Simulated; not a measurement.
# SiH3O4 (SMILES [O][Si](O)(O)O) at UHF/6-31G(d) (spherical functions)

What is the vertical ionisation energy of SiH3O4 at UHF/6-31G* (spherical functions)? 

The results are computed with an electronic-structure code.

60 further runs of the same task are left out: 4 that didn't finish, 56 set aside as unsound or not needed. Runs told in other sessions of the task aren't counted.

### Step 1. The molecule

SiH3O4 has 8 atoms, charge 0, and is taken as a doublet. As SMILES, `[O][Si](O)(O)O`. Geometry: relaxed at PBE0-D4/def2-TZVP. This is one conformer, not always the lowest.

Bond lengths: O1–Si2 1.656 Å, Si2–O3 1.631 Å, Si2–O4 1.622 Å, Si2–O5 1.624 Å, O3–H6 0.959 Å, O4–H7 0.959 Å, O5–H8 0.958 Å. Angles: O1–Si2–O3 102.2°, O1–Si2–O4 107.0°, O1–Si2–O5 116.5°, O3–Si2–O4 116.6°, O3–Si2–O5 108.2°, O4–Si2–O5 106.6°, Si2–O3–H6 117.6°, Si2–O4–H7 116.9°, Si2–O5–H8 118.2°.

### Step 2. A single-point energy at UHF/6-31G(d) (spherical functions)

Contents of molecule.yaml:

```yaml
crystal:
  periodic: [false, false, false]
  atoms:
    - {symbol: O, position_ang: [-1.417600, 0.247800, 1.193000]}
    - {symbol: Si, position_ang: [-0.195800, 0.058700, 0.091000]}
    - {symbol: O, position_ang: [1.117100, -0.067300, 1.049800]}
    - {symbol: O, position_ang: [-0.249900, 1.339100, -0.902700]}
    - {symbol: O, position_ang: [-0.266300, -1.263500, -0.849700]}
    - {symbol: H, position_ang: [1.271400, 0.633000, 1.686700]}
    - {symbol: H, position_ang: [-0.094000, 1.173100, -1.833800]}
    - {symbol: H, position_ang: [-0.165000, -2.120800, -0.434300]}
basis:
  gaussian: {orbitals: 6-31G_st_-spherical.json}
magnetization: {spin_polarized: true, initial_magnetization: 1}
output: {orbitals: {seedname: orbitals}}
hamiltonian: {xc: hf}
accuracy: high
```

The basis set 6-31G* is read from a file made from the Basis Set Exchange's data (not shown).

Run with:

```
$ dft run molecule.yaml --threads 1 --pin off --max-ram 3480MiB --events-out events.jsonl --progress --plain --runs-dir runs
```

The program printed:

```text
Warning: RAYON_NUM_THREADS=1 ignored (pool sized by the plan → 1); use --threads N
Functional definition: HF
  name "HF"
  exchange = exact_x
  correlation = 0
1762 factors; integrals over basis functions are off by at most 3.3e-9 eV
mean field evaluation 1: about -16055.8835 eV, gradient 3.4e1 eV
mean field evaluation 2: about -16055.9686 eV, gradient 3.4e1 eV
mean field evaluation 4: about -16061.2747 eV, gradient 3.4e0 eV
mean field evaluation 8: about -16061.4418 eV, gradient 3.3e-1 eV
mean field evaluation 16: about -16061.4518 eV, gradient 7.4e-5 eV
mean field evaluation 32: about -16061.3649 eV, gradient 2.3e-1 eV
mean field evaluation 64: about -16061.2220 eV, gradient 4.0e-1 eV
mean field -16061.45175151 eV, -590.2474650251 hartree, gradient 2.4e-8 eV, S^2 0.755307; 3 other end points of the search recorded, 0 dependent functions left out
reference -16061.45175151 eV, -590.2474650251 hartree; 25, 24 occupied and 55, 56 virtual orbitals, 1762 factors
Total energy: -16061.45175151 eV, -590.2474650251 hartree
```


### Step 3. The singlet cation

Contents of molecule.yaml:

```yaml
crystal:
  periodic: [false, false, false]
  atoms:
    - symbol: O
      position_ang: [-1.417600, 0.247800, 1.193000]
    - symbol: Si
      position_ang: [-0.195800, 0.058700, 0.091000]
    - symbol: O
      position_ang: [1.117100, -0.067300, 1.049800]
    - symbol: O
      position_ang: [-0.249900, 1.339100, -0.902700]
    - symbol: O
      position_ang: [-0.266300, -1.263500, -0.849700]
    - symbol: H
      position_ang: [1.271400, 0.633000, 1.686700]
    - symbol: H
      position_ang: [-0.094000, 1.173100, -1.833800]
    - symbol: H
      position_ang: [-0.165000, -2.120800, -0.434300]
basis:
  gaussian: {orbitals: 6-31G_st_-spherical.json}
total_charge: 1
hamiltonian: {xc: hf}
accuracy: high
output: {orbitals: {seedname: orbitals}}
```

The basis set 6-31G* is read from a file made from the Basis Set Exchange's data (not shown).

Run with:

```
$ dft run molecule.yaml --threads 1 --pin off --max-ram 3480MiB --events-out events.jsonl --progress --plain --runs-dir runs
```

The program printed:

```text
Warning: RAYON_NUM_THREADS=1 ignored (pool sized by the plan → 1); use --threads N
[... 4 set-up lines as earlier in the session ...]
1763 factors; integrals over basis functions are off by at most 3.3e-9 eV
mean field evaluation 1: about -16040.1358 eV, gradient 6.2e1 eV
mean field evaluation 2: about -16040.2174 eV, gradient 6.2e1 eV
mean field evaluation 4: about -16047.0582 eV, gradient 1.1e1 eV
mean field evaluation 8: about -16047.3837 eV, gradient 9.0e-1 eV
mean field evaluation 16: about -16047.4135 eV, gradient 1.2e-4 eV
mean field evaluation 32: about -16047.2572 eV, gradient 6.0e-1 eV
mean field evaluation 64: about -16039.6390 eV, gradient 2.3e1 eV
mean field -16047.41346323 eV, -589.7315674460 hartree, gradient 1.9e-8 eV, S^2 0.000000; 3 other end points of the search recorded, 0 dependent functions left out
reference -16047.41346323 eV, -589.7315674460 hartree; 24, 24 occupied and 56, 56 virtual orbitals, 1763 factors
Total energy: -16047.41346323 eV, -589.7315674460 hartree
```


### Step 4. What came out

Level: UHF/6-31G* (spherical functions).

| quantity | value |
| --- | --- |
| doublet SiH3O4: total energy | -590.24747 Eh |
| doublet SiH3O4: HOMO energy (highest over α and β) | -13.50 eV |
| doublet SiH3O4: LUMO energy (lowest over α and β) | 2.03 eV |
| doublet SiH3O4: ⟨S²⟩ | 0.755 |
| singlet cation: total energy | -589.73157 Eh |
| singlet cation: HOMO energy | -19.75 eV |
| singlet cation: LUMO energy | -11.25 eV |
| singlet cation: HOMO–LUMO gap | 8.50 eV |
| vertical ionisation energy (to the singlet cation) | 14.038 eV |

The vertical ionisation energy comes to 14.04 eV (324 kcal/mol). Only the singlet of the ionised species was computed; a triplet could lie lower.

Time and hardware: of two timed runs behind this (inputs of 8 atoms), the shorter took 4.2 s of wall time and the longer 6.6 s, on one thread of Arm Neoverse V1. The hosts were shared, and the program was a development build.
